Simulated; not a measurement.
# Lu2N: from a guess to a relaxed structure, part 2 of 3

Where does this trial cell of Lu2N go when cell and atoms are let free?

DFT PBE, scalar-relativistic, plane waves, PAW.

## (3) A loose first relaxation

Input file input.yaml:

```yaml
crystal:
  lattice:
    - [0.0, 3.18875685, 3.18875685]
    - [3.18875685, 0.0, 3.18875685]
    - [3.18875685, 3.18875685, 0.0]
  atoms:
    - { symbol: Lu, position: [0.25, 0.25, 0.25] }
    - { symbol: Lu, position: [0.75, 0.75, 0.75] }
    - { symbol: "N", position: [0.5, 0.5, 0.5] }
basis:
  ecutwfc: 420
kpoints:
  mp_grid: { grid: [6, 6, 6] }
hamiltonian:
  xc: pbe
scf:
  occupations: { method: gaussian, width: 0.1 }
  lower_state_search: "off"
output:
  forces: true
  stress: true
  eigenvalues: true
relax:
  adjacent_minimum: "off"
  f_tol: 0.04
  max_steps: 70
  cell: { stress_tol: 0.4 }
```

Launch:

```
dft run input.yaml --threads 1 --pin off --max-ram 2048MiB --backend cpu --events-out ev --progress --plain --runs-dir out
```

Log:

```text
Warning: RAYON_NUM_THREADS=1 ignored (pool sized by the plan → 1); use --threads N
Engine: dft, aarch64-unknown-linux-gnu
Pseudopotentials: kind: paw
Pseudopotential: Lu, paw, valence charge 25, recommended cutoff 420 eV (normal), Lu.paw
Pseudopotential: N, paw, valence charge 5, recommended cutoff 420 eV (normal), N.paw
Functional definition: PBE
  parameter kappa = 0.804
  parameter beta = 0.06672455060314922
  exchange = pbe_x(kappa = kappa, mu = beta*pi^2/3)
  correlation = pbe_c(beta = beta)
Crystal: 3 atoms, lattice volume = 64.848 Å³
Basis set: ecut = 420 eV, 1243 PW (Γ), exchange–correlation on 64×64×64 points (8 copies of the dense FFT grid, shifted against one another)
Bands: 33, of which v1, the nominal top of the filled ones, is band 28 counted from 1 (27 counted from 0)
Symmetry: 48 space group operations
Space group: Fm-3m (ITA 225), of the structure as read, at distance tolerance 4.0e-5 Å
k-points: 16 of 216
Non-local potential: Lu, projectors of the file, l = 0: 3, l = 1: 2, l = 2: 2, l = 3: 3
Non-local potential: N, projectors of the file, l = 0: 2, l = 1: 2, l = 2: 1
PAW form: soft (Blöchl's): semilocal exchange-correlation on the pseudo side does not see the compensation charge
PAW one-centre angular grid: Lu, 590 points (default); XC on 64 Gauss nodes
PAW one-centre angular grid: N, 110 points (default); XC on 64 Gauss nodes
Initial density: superposition of atomic densities (neutral atoms: chi_scale 0, normalization atom), corrected by the library's trained network
Initial wavefunctions: pseudopotential atomic-orbital guess
Functional: x = pbe(κ = 0.804, μ = 0.2195149727645171), c = pbe(β = 0.06672455060314922)
SCF iter   1: F=—  HF=-29848.576498 eV  |F-HF|=—  |Δ(HF+E_count)|=         —  Δρ=2.58e-3  dr2=4.07e-3  ethr=1.77e-3  ⟨swp⟩=5.1  Hψ=2374  notcnv=0
preconditioner: auto → Kerker (q_TF=auto, 2.654 Å⁻¹)  [metal: Δε(μ)=0.035 eV  Ē_g=12.470 eV  σ=0.100 eV  W_gap=0.20  n_scr=14 (ndim 8)  ℏωp=32.9 eV  f_vac=0.000  D(μ)=3.42/eV (n_scr^D=26)]
SCF iter   2: F=—  HF=-29848.573031 eV  |F-HF|=—  |Δ(HF+E_count)|=   3.47e-3  Δρ=1.23e-3  dr2=4.71e-4  ethr=7.40e-6  ⟨swp⟩=3.0  Hψ=1228  notcnv=0
SCF iter   3: F=—  HF=-29848.573281 eV  |F-HF|=—  |Δ(HF+E_count)|=   2.50e-4  Δρ=8.67e-4  dr2=3.04e-4  ethr=8.56e-7  ⟨swp⟩=2.9  Hψ=1178  notcnv=0
SCF iter   4: F=—  HF=-29848.573397 eV  |F-HF|=—  |Δ(HF+E_count)|=   1.17e-4  Δρ=3.35e-4  dr2=7.22e-5  ethr=5.53e-7  ⟨swp⟩=2.1  Hψ=1008  notcnv=0
SCF iter   5: F=—  HF=-29848.573432 eV  |F-HF|=—  |Δ(HF+E_count)|=   3.42e-5  Δρ=1.38e-4  dr2=1.09e-5  ethr=1.31e-7  ⟨swp⟩=2.0  Hψ=893  notcnv=0
SCF iter   6: F=—  HF=-29848.573432 eV  |F-HF|=—  |Δ(HF+E_count)|=   5.43e-8  Δρ=4.46e-5  dr2=9.53e-7  ethr=1.97e-8  ⟨swp⟩=2.0  Hψ=954  notcnv=0
SCF iter   7: F=—  HF=-29848.573432 eV  |F-HF|=—  |Δ(HF+E_count)|=   7.90e-8  Δρ=1.69e-5  dr2=2.41e-7  ethr=1.73e-9  ⟨swp⟩=2.6  Hψ=979  notcnv=0
SCF iter   8: F=-29848.573432 eV  HF=-29848.573432 eV  |F-HF|=4.32e-8  |Δ(HF+E_count)|=   9.08e-8  Δρ=6.09e-6  dr2=4.18e-8  ethr=1.82e-10  ⟨swp⟩=9.7  Hψ=3240  notcnv=0
SCF 1 converged in 8 iterations: F = -29848.573432 eV  dr2 = 4.18e-8
relax step   1: F+E_penalty+E_count = -29848.57343151 eV  Δ(F+E_penalty+E_count) = +0.000e0 eV  max|allowed force component| = 1.079e-17 eV/Å  Δτ_max = 0.0000 Å  P = -13.836 GPa  Ω = 64.848 Å³  (8 SCF iters, dr2 threshold 1.00e-7 eV, accepted)
Crystal: 3 atoms, lattice volume = 55.819 Å³
Basis set: ecut = 420 eV, 1067 PW (Γ), exchange–correlation on 64×64×64 points (8 copies of the dense FFT grid, shifted against one another)
Initial density: handed on by an earlier stage of this run
Initial wavefunctions: those handed on with the density
iter 1 solved again at ethr=2.32e-5 eV; its pass at ethr=3.10e-3 eV (dr2=1.27e-2 eV) is discarded
SCF iter   1: F=—  HF=-29849.199758 eV  |F-HF|=—  |Δ(HF+E_count)|=         —  Δρ=7.05e-3  dr2=1.10e-2  ethr=2.32e-5  ⟨swp⟩=2.1  Hψ=4001  notcnv=0
preconditioner: auto → Kerker (q_TF=auto, 2.722 Å⁻¹)  [metal: Δε(μ)=0.094 eV  Ē_g=12.623 eV  σ=0.100 eV  W_gap=0.44  n_scr=14 (ndim 8)  ℏωp=35.5 eV  f_vac=0.000  D(μ)=3.05/eV (n_scr^D=26)]
SCF iter   2: F=—  HF=-29849.197193 eV  |F-HF|=—  |Δ(HF+E_count)|=   2.56e-3  Δρ=2.40e-3  dr2=2.12e-3  ethr=2.00e-5  ⟨swp⟩=3.3  Hψ=1186  notcnv=0
SCF iter   3: F=—  HF=-29849.195949 eV  |F-HF|=—  |Δ(HF+E_count)|=   1.24e-3  Δρ=2.33e-3  dr2=1.25e-3  ethr=3.86e-6  ⟨swp⟩=3.5  Hψ=1370  notcnv=0  defer=1
SCF iter   4: F=—  HF=-29849.195837 eV  |F-HF|=—  |Δ(HF+E_count)|=   1.13e-4  Δρ=1.06e-3  dr2=4.06e-4  ethr=2.27e-6  ⟨swp⟩=2.2  Hψ=961  notcnv=0  defer=1
SCF iter   5: F=—  HF=-29849.195814 eV  |F-HF|=—  |Δ(HF+E_count)|=   2.26e-5  Δρ=3.72e-4  dr2=6.34e-5  ethr=7.37e-7  ⟨swp⟩=2.6  Hψ=967  notcnv=0  defer=1
SCF iter   6: F=—  HF=-29849.195810 eV  |F-HF|=—  |Δ(HF+E_count)|=   4.23e-6  Δρ=8.20e-5  dr2=2.33e-6  ethr=1.15e-7  ⟨swp⟩=2.1  Hψ=967  notcnv=0  defer=1
SCF iter   7: F=—  HF=-29849.195813 eV  |F-HF|=—  |Δ(HF+E_count)|=   2.66e-6  Δρ=2.48e-5  dr2=3.71e-7  ethr=4.24e-9  ⟨swp⟩=2.8  Hψ=993  notcnv=0  defer=1
SCF iter   8: F=-29849.195812 eV  HF=-29849.195812 eV  |F-HF|=8.04e-9  |Δ(HF+E_count)|=   1.87e-7  Δρ=5.62e-6  dr2=1.94e-8  ethr=5.45e-10  ⟨swp⟩=9.8  Hψ=3255  notcnv=0
SCF 2 converged in 8 iterations: F = -29849.195812 eV  dr2 = 1.94e-8
relax step   2: F+E_penalty+E_count = -29849.19581237 eV  Δ(F+E_penalty+E_count) = -6.224e-1 eV  max|allowed force component| = 1.712e-16 eV/Å  Δτ_max = 0.0000 Å  P = -7.056 GPa  Ω = 55.819 Å³  energy of the carried Pulay correction = +1.165e-2 eV  (8 SCF iters, dr2 threshold 3.00e-7 eV, accepted)
Crystal: 3 atoms, lattice volume = 48.782 Å³
Basis set: ecut = 420 eV, 941 PW (Γ), exchange–correlation on 64×64×64 points (8 copies of the dense FFT grid, shifted against one another)
iter 1 solved again at ethr=2.91e-5 eV; its pass at ethr=3.10e-3 eV (dr2=1.60e-2 eV) is discarded
SCF iter   1: F=—  HF=-29849.317913 eV  |F-HF|=—  |Δ(HF+E_count)|=         —  Δρ=8.66e-3  dr2=1.56e-2  ethr=2.91e-5  ⟨swp⟩=2.1  Hψ=3883  notcnv=0
preconditioner: auto → Kerker (q_TF=auto, 2.783 Å⁻¹)  [metal: Δε(μ)=0.068 eV  Ē_g=12.872 eV  σ=0.100 eV  W_gap=0.37  n_scr=14 (ndim 8)  ℏωp=38.0 eV  f_vac=0.000  D(μ)=3.21/eV (n_scr^D=26)]
SCF iter   2: F=—  HF=-29849.314047 eV  |F-HF|=—  |Δ(HF+E_count)|=   3.87e-3  Δρ=2.66e-3  dr2=2.77e-3  ethr=2.84e-5  ⟨swp⟩=3.0  Hψ=1197  notcnv=0
SCF iter   3: F=—  HF=-29849.311821 eV  |F-HF|=—  |Δ(HF+E_count)|=   2.23e-3  Δρ=2.87e-3  dr2=1.98e-3  ethr=5.03e-6  ⟨swp⟩=2.9  Hψ=1406  notcnv=0
SCF iter   4: F=—  HF=-29849.311465 eV  |F-HF|=—  |Δ(HF+E_count)|=   3.57e-4  Δρ=9.78e-4  dr2=3.76e-4  ethr=3.60e-6  ⟨swp⟩=2.1  Hψ=929  notcnv=0
SCF iter   5: F=—  HF=-29849.311429 eV  |F-HF|=—  |Δ(HF+E_count)|=   3.54e-5  Δρ=3.77e-4  dr2=7.23e-5  ethr=6.84e-7  ⟨swp⟩=2.8  Hψ=975  notcnv=0
SCF iter   6: F=—  HF=-29849.311403 eV  |F-HF|=—  |Δ(HF+E_count)|=   2.65e-5  Δρ=9.18e-5  dr2=5.09e-6  ethr=1.31e-7  ⟨swp⟩=2.0  Hψ=895  notcnv=0
SCF iter   7: F=—  HF=-29849.311407 eV  |F-HF|=—  |Δ(HF+E_count)|=   4.50e-6  Δρ=3.00e-5  dr2=9.43e-7  ethr=9.25e-9  ⟨swp⟩=2.1  Hψ=970  notcnv=0
SCF iter   8: F=-29849.311406 eV  HF=-29849.311407 eV  |F-HF|=6.32e-8  |Δ(HF+E_count)|=   5.38e-7  Δρ=1.19e-5  dr2=1.00e-7  ethr=5.45e-10  ⟨swp⟩=9.1  Hψ=3338  notcnv=0
SCF 3 converged in 8 iterations: F = -29849.311406 eV  dr2 = 1.00e-7
relax step   3: F+E_penalty+E_count = -29849.31140649 eV  Δ(F+E_penalty+E_count) = -1.156e-1 eV  max|allowed force component| = 1.974e-16 eV/Å  Δτ_max = 0.0000 Å  P = +3.935 GPa  Ω = 48.782 Å³  energy of the carried Pulay correction = +2.201e-2 eV  (8 SCF iters, dr2 threshold 3.00e-7 eV, accepted)
Crystal: 3 atoms, lattice volume = 50.958 Å³
Basis set: ecut = 420 eV, 965 PW (Γ), exchange–correlation on 64×64×64 points (8 copies of the dense FFT grid, shifted against one another)
iter 1 solved again at ethr=6.03e-6 eV; its pass at ethr=3.10e-3 eV (dr2=3.32e-3 eV) is discarded
SCF iter   1: F=—  HF=-29849.330006 eV  |F-HF|=—  |Δ(HF+E_count)|=         —  Δρ=3.24e-3  dr2=3.29e-3  ethr=6.03e-6  ⟨swp⟩=3.3  Hψ=3661  notcnv=0
preconditioner: auto → Kerker (q_TF=auto, 2.763 Å⁻¹)  [metal: Δε(μ)=0.096 eV  Ē_g=12.932 eV  σ=0.100 eV  W_gap=0.50  n_scr=14 (ndim 8)  ℏωp=37.1 eV  f_vac=0.000  D(μ)=2.98/eV (n_scr^D=26)]
SCF iter   2: F=—  HF=-29849.329303 eV  |F-HF|=—  |Δ(HF+E_count)|=   7.04e-4  Δρ=7.56e-4  dr2=2.03e-4  ethr=5.97e-6  ⟨swp⟩=2.2  Hψ=1012  notcnv=0
preconditioner: auto → none  [insulator: Δε(μ)=0.100 eV  Ē_g=12.882 eV  σ=0.100 eV  W_gap=0.52  n_scr=14 (ndim 8)  ℏωp=37.1 eV  f_vac=0.000  D(μ)=2.94/eV (n_scr^D=26)  ε∞_Penn≈9.3]
SCF iter   3: F=—  HF=-29849.328967 eV  |F-HF|=—  |Δ(HF+E_count)|=   3.35e-4  Δρ=7.47e-4  dr2=1.45e-4  ethr=3.68e-7  ⟨swp⟩=3.2  Hψ=1359  notcnv=0
SCF iter   4: F=—  HF=-29849.328940 eV  |F-HF|=—  |Δ(HF+E_count)|=   2.76e-5  Δρ=1.97e-4  dr2=1.50e-5  ethr=2.63e-7  ⟨swp⟩=2.2  Hψ=899  notcnv=0
SCF iter   5: F=—  HF=-29849.328952 eV  |F-HF|=—  |Δ(HF+E_count)|=   1.19e-5  Δρ=7.23e-5  dr2=1.14e-6  ethr=2.73e-8  ⟨swp⟩=3.0  Hψ=999  notcnv=0
SCF iter   6: F=—  HF=-29849.328954 eV  |F-HF|=—  |Δ(HF+E_count)|=   2.08e-6  Δρ=1.52e-5  dr2=6.77e-8  ethr=5.45e-10  ⟨swp⟩=10.2  Hψ=3649  notcnv=0
SCF iter   7: F=-29849.328954 eV  HF=-29849.328954 eV  |F-HF|=2.00e-9  |Δ(HF+E_count)|=   6.85e-8  Δρ=2.18e-6  dr2=2.78e-9  ethr=1.23e-10  ⟨swp⟩=6.1  Hψ=2487  notcnv=0
SCF 4 converged in 7 iterations: F = -29849.328954 eV  dr2 = 2.78e-9
relax step   4: F+E_penalty+E_count = -29849.32895386 eV  Δ(F+E_penalty+E_count) = -1.755e-2 eV  max|allowed force component| = 2.159e-16 eV/Å  Δτ_max = 0.0000 Å  P = -0.650 GPa  Ω = 50.958 Å³  energy of the carried Pulay correction = +1.867e-2 eV  (7 SCF iters, dr2 threshold 3.00e-7 eV, accepted)
Crystal: 3 atoms, lattice volume = 50.608 Å³
iter 1 solved again at ethr=3.72e-7 eV; its pass at ethr=3.10e-3 eV (dr2=2.05e-4 eV) is discarded
SCF iter   1: F=—  HF=-29849.330221 eV  |F-HF|=—  |Δ(HF+E_count)|=         —  Δρ=4.70e-4  dr2=5.80e-5  ethr=3.72e-7  ⟨swp⟩=3.0  Hψ=3219  notcnv=0
preconditioner: auto → Kerker (q_TF=auto, 2.766 Å⁻¹)  [metal: Δε(μ)=0.095 eV  Ē_g=12.894 eV  σ=0.100 eV  W_gap=0.49  n_scr=14 (ndim 8)  ℏωp=37.3 eV  f_vac=0.000  D(μ)=2.93/eV (n_scr^D=26)]
SCF iter   2: F=—  HF=-29849.330205 eV  |F-HF|=—  |Δ(HF+E_count)|=   1.61e-5  Δρ=1.29e-4  dr2=5.68e-6  ethr=1.05e-7  ⟨swp⟩=2.1  Hψ=994  notcnv=0
SCF iter   3: F=—  HF=-29849.330199 eV  |F-HF|=—  |Δ(HF+E_count)|=   5.90e-6  Δρ=1.44e-4  dr2=5.09e-6  ethr=1.03e-8  ⟨swp⟩=3.0  Hψ=1361  notcnv=0
SCF iter   4: F=—  HF=-29849.330198 eV  |F-HF|=—  |Δ(HF+E_count)|=   9.50e-7  Δρ=5.44e-5  dr2=1.21e-6  ethr=9.26e-9  ⟨swp⟩=2.3  Hψ=832  notcnv=0
SCF iter   5: F=-29849.330198 eV  HF=-29849.330198 eV  |F-HF|=2.15e-7  |Δ(HF+E_count)|=   7.70e-8  Δρ=2.06e-5  dr2=2.94e-7  ethr=5.45e-10  ⟨swp⟩=7.3  Hψ=3654  notcnv=0
SCF 5 converged in 5 iterations: F = -29849.330198 eV  dr2 = 2.94e-7
relax step   5: F+E_penalty+E_count = -29849.33019766 eV  Δ(F+E_penalty+E_count) = -1.244e-3 eV  max|allowed force component| = 1.665e-16 eV/Å  Δτ_max = 0.0000 Å  P = -0.001 GPa  Ω = 50.608 Å³  energy of the carried Pulay correction = +1.920e-2 eV  (5 SCF iters, dr2 threshold 3.00e-7 eV, accepted)
Basis set: ecut = 420 eV, 965 PW (Γ), exchange–correlation on 60×60×60 points (8 copies of the dense FFT grid, shifted against one another)
Initial wavefunctions: pseudopotential atomic-orbital guess (no wavefunctions were taken with the density)
iter 1 solved again at ethr=3.42e-8 eV; its pass at ethr=3.10e-3 eV (dr2=1.88e-5 eV) is discarded
SCF iter   1: F=—  HF=-29849.323792 eV  |F-HF|=—  |Δ(HF+E_count)|=         —  Δρ=4.34e-4  dr2=1.46e-5  ethr=3.42e-8  ⟨swp⟩=6.1  Hψ=5086  notcnv=0
preconditioner: auto → Kerker (q_TF=auto, 2.766 Å⁻¹)  [metal: Δε(μ)=0.094 eV  Ē_g=12.900 eV  σ=0.100 eV  W_gap=0.49  n_scr=14 (ndim 8)  ℏωp=37.3 eV  f_vac=0.000  D(μ)=2.93/eV (n_scr^D=26)]
SCF iter   2: F=—  HF=-29849.323841 eV  |F-HF|=—  |Δ(HF+E_count)|=   4.95e-5  Δρ=2.48e-4  dr2=8.20e-6  ethr=2.66e-8  ⟨swp⟩=3.1  Hψ=1215  notcnv=0
SCF iter   3: F=—  HF=-29849.323846 eV  |F-HF|=—  |Δ(HF+E_count)|=   4.74e-6  Δρ=1.22e-4  dr2=1.08e-6  ethr=1.49e-8  ⟨swp⟩=2.5  Hψ=1118  notcnv=0
SCF iter   4: F=—  HF=-29849.323852 eV  |F-HF|=—  |Δ(HF+E_count)|=   6.21e-6  Δρ=2.75e-5  dr2=1.55e-7  ethr=1.97e-9  ⟨swp⟩=3.2  Hψ=1300  notcnv=0
SCF iter   5: F=—  HF=-29849.323852 eV  |F-HF|=—  |Δ(HF+E_count)|=   8.56e-9  Δρ=7.00e-6  dr2=2.48e-8  ethr=2.82e-10  ⟨swp⟩=3.2  Hψ=1269  notcnv=0
SCF iter   6: F=—  HF=-29849.323852 eV  |F-HF|=—  |Δ(HF+E_count)|=   1.87e-8  Δρ=3.36e-6  dr2=5.39e-9  ethr=4.51e-11  ⟨swp⟩=2.7  Hψ=1006  notcnv=0
SCF iter   7: F=-29849.323852 eV  HF=-29849.323852 eV  |F-HF|=8.51e-10  |Δ(HF+E_count)|=  4.58e-10  Δρ=8.84e-7  dr2=8.71e-10  ethr=3.49e-12  ⟨swp⟩=7.9  Hψ=3285  notcnv=0
SCF 6 converged in 7 iterations: F = -29849.323852 eV  dr2 = 8.71e-10
relax step   6: F+E_penalty+E_count = -29849.32385222 eV  Δ(F+E_penalty+E_count) = +6.345e-3 eV  max|allowed force component| = 1.658e-16 eV/Å  Δτ_max = 0.0000 Å  P = -0.240 GPa  Ω = 50.608 Å³  stress off target by 2.40e-1 GPa  SCF on the basis re-selected at this cell (its energy is not comparable with the rows above)  (7 SCF iters)
basis re-selected at this cell: Δ(F+E_penalty+E_count) = +6.345e-3 eV, ΔP = -0.239 GPa vs the last step (what re-selecting the basis moved, of the pressure what is left beyond the Pulay correction that the steps carried, after the strain that the cell walked since its last selection, with what the two solves' SCF thresholds leave and, on support functions, any second-order correction that the steps lacked; it is no measure of the basis error at this ecutwfc). The dense FFT grid was sized anew with the basis: this SCF ran on 30×30×30 points, the steps before it on 32×32×32, so part of this shift can come from that change (see relax.cell in the input reference). This SCF's stress stands 2.40e-1 GPa from its target on what of the cell is left free (relax.cell.stress_tol is 4.00e-1 GPa) and its largest allowed force component is 1.66e-16 eV/Å (relax.f_tol is 4.00e-2 eV/Å): within both
SCF converged after 7 iterations
Free energy (F): -29849.323852 eV
Harris-Foulkes:  -29849.323852 eV  (|F-HF|=8.51e-10)
Internal energy: -29849.309211 eV  (E = F + TS)
E sigma→0 (E₀):  -29849.316531 eV
Entropy (-TS):   -0.014642 eV (-4.881 meV/atom)
Fermi energy:    18.058461 eV
--- Per-component energies (eV) ---
  E_band       = 232.522894
  E_kinetic    = 975.941950
  E_local      = -12605.894160  (includes V_loc(G=0)·N_el)
  E_nonlocal   = 1196.605022
  E_hartree    = 5289.783792
  E_xc         = -500.424200
  E_vxc        = -598.402048  (∫ρ·V_xc dr)
  E_paw        = -14875.359647  (= ΣΔE_a)
  E_vpaw       = 684.706143  (= ΣTr[D̂ρ^β])
  E_aug_tail   = 0.000130  (compensation charges beyond the density's cutoff)
  E_ewald      = -9329.962099
  E_smearing   = -0.014642  (= −TS)
  E_closure    = 0.000000  (closes the sum)
  Σ components = -29849.323852   (vs F -29849.323852, Δ=0.00e0)
--- Forces (eV/Å), atoms counted from 1 ---
  atom   1  Lu    -0.00000000    -0.00000000    -0.00000000
  atom   2  Lu     0.00000000     0.00000000     0.00000000
  atom   3  N      0.00000000    -0.00000000     0.00000000
  max |Σ_I F_I| component: 2.31e-17 eV/Å
--- Stress (GPa, compression-positive) ---
       -0.239917       0.000000      -0.000000
        0.000000      -0.239917       0.000000
       -0.000000       0.000000      -0.239917
  P = ⅓ Tr σ = -0.2399 GPa (-2.399 kbar)
--- Band table (eV; the first three rows and the last of 16) ---
  k-point 0: bands = ["-38.5138", "-38.2786", "-9.5726", "-9.5726", "-9.5726", "-8.7343", "-8.7343", "-8.7343", "3.0084", "12.5531", "12.5531", "12.5531", "12.6585", "12.7489", "12.7489", "12.7489", "12.7492", "12.7492", "12.7492", "12.8556", "12.8596", "12.8596", "12.8596", "13.1606", "13.1606", "13.1606", "15.1924", "16.7436", "16.7436", "21.5023", "21.5023", "21.5023", "25.2313"]
  k-point 1: bands = ["-38.4977", "-38.2941", "-9.5409", "-9.5246", "-9.5246", "-8.8281", "-8.7994", "-8.7994", "3.1627", "12.3436", "12.5701", "12.5701", "12.7088", "12.7483", "12.7483", "12.7524", "12.7524", "12.7527", "12.7569", "12.8250", "12.8250", "12.8489", "12.8525", "13.0176", "13.3514", "13.3514", "16.3652", "17.1065", "17.1065", "20.4951", "21.4554", "21.4554", "24.9657"]
  k-point 2: bands = ["-38.4540", "-38.3364", "-9.4439", "-9.3880", "-9.3880", "-9.0452", "-8.9700", "-8.9700", "3.4514", "12.3952", "12.5885", "12.5885", "12.7430", "12.7503", "12.7503", "12.7613", "12.7613", "12.7752", "12.7777", "12.7876", "12.7876", "12.8223", "12.8329", "12.9942", "13.7544", "13.7544", "17.9162", "18.1138", "18.1138", "19.7317", "21.1827", "21.1827", "22.7099"]
  k-point 15: bands = ["-38.4134", "-38.3743", "-9.9209", "-9.8007", "-9.4827", "-8.9179", "-8.5899", "-8.5372", "3.6854", "12.3381", "12.5858", "12.6062", "12.6735", "12.6847", "12.7507", "12.7541", "12.7698", "12.8019", "12.8134", "12.8388", "12.8548", "12.8937", "12.8967", "13.0791", "13.9286", "14.5022", "16.1246", "18.0196", "18.3590", "20.3089", "20.7874", "21.3426", "22.7864"]
--- Relaxed structure (5 steps of the walk, 5 accepted, 1 SCFs on fresh bases) ---
  F+E_penalty+E_count = -29849.32385222 eV   max|allowed force component| = 1.658e-16 eV/Å   (the final SCF, on the basis selected at the relaxed cell)
  cell:  # Å, volume = 50.6081 Å³
    - [2.534947650875768e-33, 2.9358238526159233, 2.9358238526159233]
    - [2.9358238526159233, 2.165533049470413e-33, 2.9358238526159233]
    - [2.9358238526159233, 2.9358238526159233, 9.044285358389672e-34]
  atoms:
    - { symbol: Lu, position: [0.25, 0.25, 0.25] }
    - { symbol: Lu, position: [0.75, 0.75, 0.75] }
    - { symbol: N, position: [0.5, 0.5, 0.5] }
```

Run time: 16 s. Hardware: 1 thread of Arm Neoverse V2, shared host; peak memory 0.34 GiB.

Step by step:

| step | energy from step 1 (eV/cell) | largest force component (eV/Å) | pressure (GPa) | volume (Å³) |
| --- | --- | --- | --- | --- |
| 1 | 0.0000 | 0.0000 | -13.84 | 64.85 |
| 2 | -0.6224 | 0.0000 | -7.06 | 55.82 |
| 3 | -0.7380 | 0.0000 | 3.93 | 48.78 |
| 4 | -0.7555 | 0.0000 | -0.65 | 50.96 |
| 5 | -0.7568 | 0.0000 | 0.00 | 50.61 |
| 6 | -0.7504 | 0.0000 | -0.24 | 50.61 |

Step 1 is the start. Step 6 repeats the geometry before it on a plane-wave basis chosen anew for that cell, so its energy need not be comparable with the rows above.

Lengths and angles in the start's conventional setting:

|  | before | after | change |
| --- | --- | --- | --- |
| a (Å) | 6.378 | 5.872 | -7.9 % |
| b (Å) | 6.378 | 5.872 | -7.9 % |
| c (Å) | 6.378 | 5.872 | -7.9 % |
| volume (Å³/atom) | 21.62 | 16.87 | -22.0 % |
| shortest distance (Å) | 2.762 | 2.542 | -7.9 % |
| space group (0.01 Å) | Fm-3m | Fm-3m | same |

The run keeps the 48 symmetry operations of the start, so it could not have lowered the symmetry.

(Part 2 of 3 ends here.)
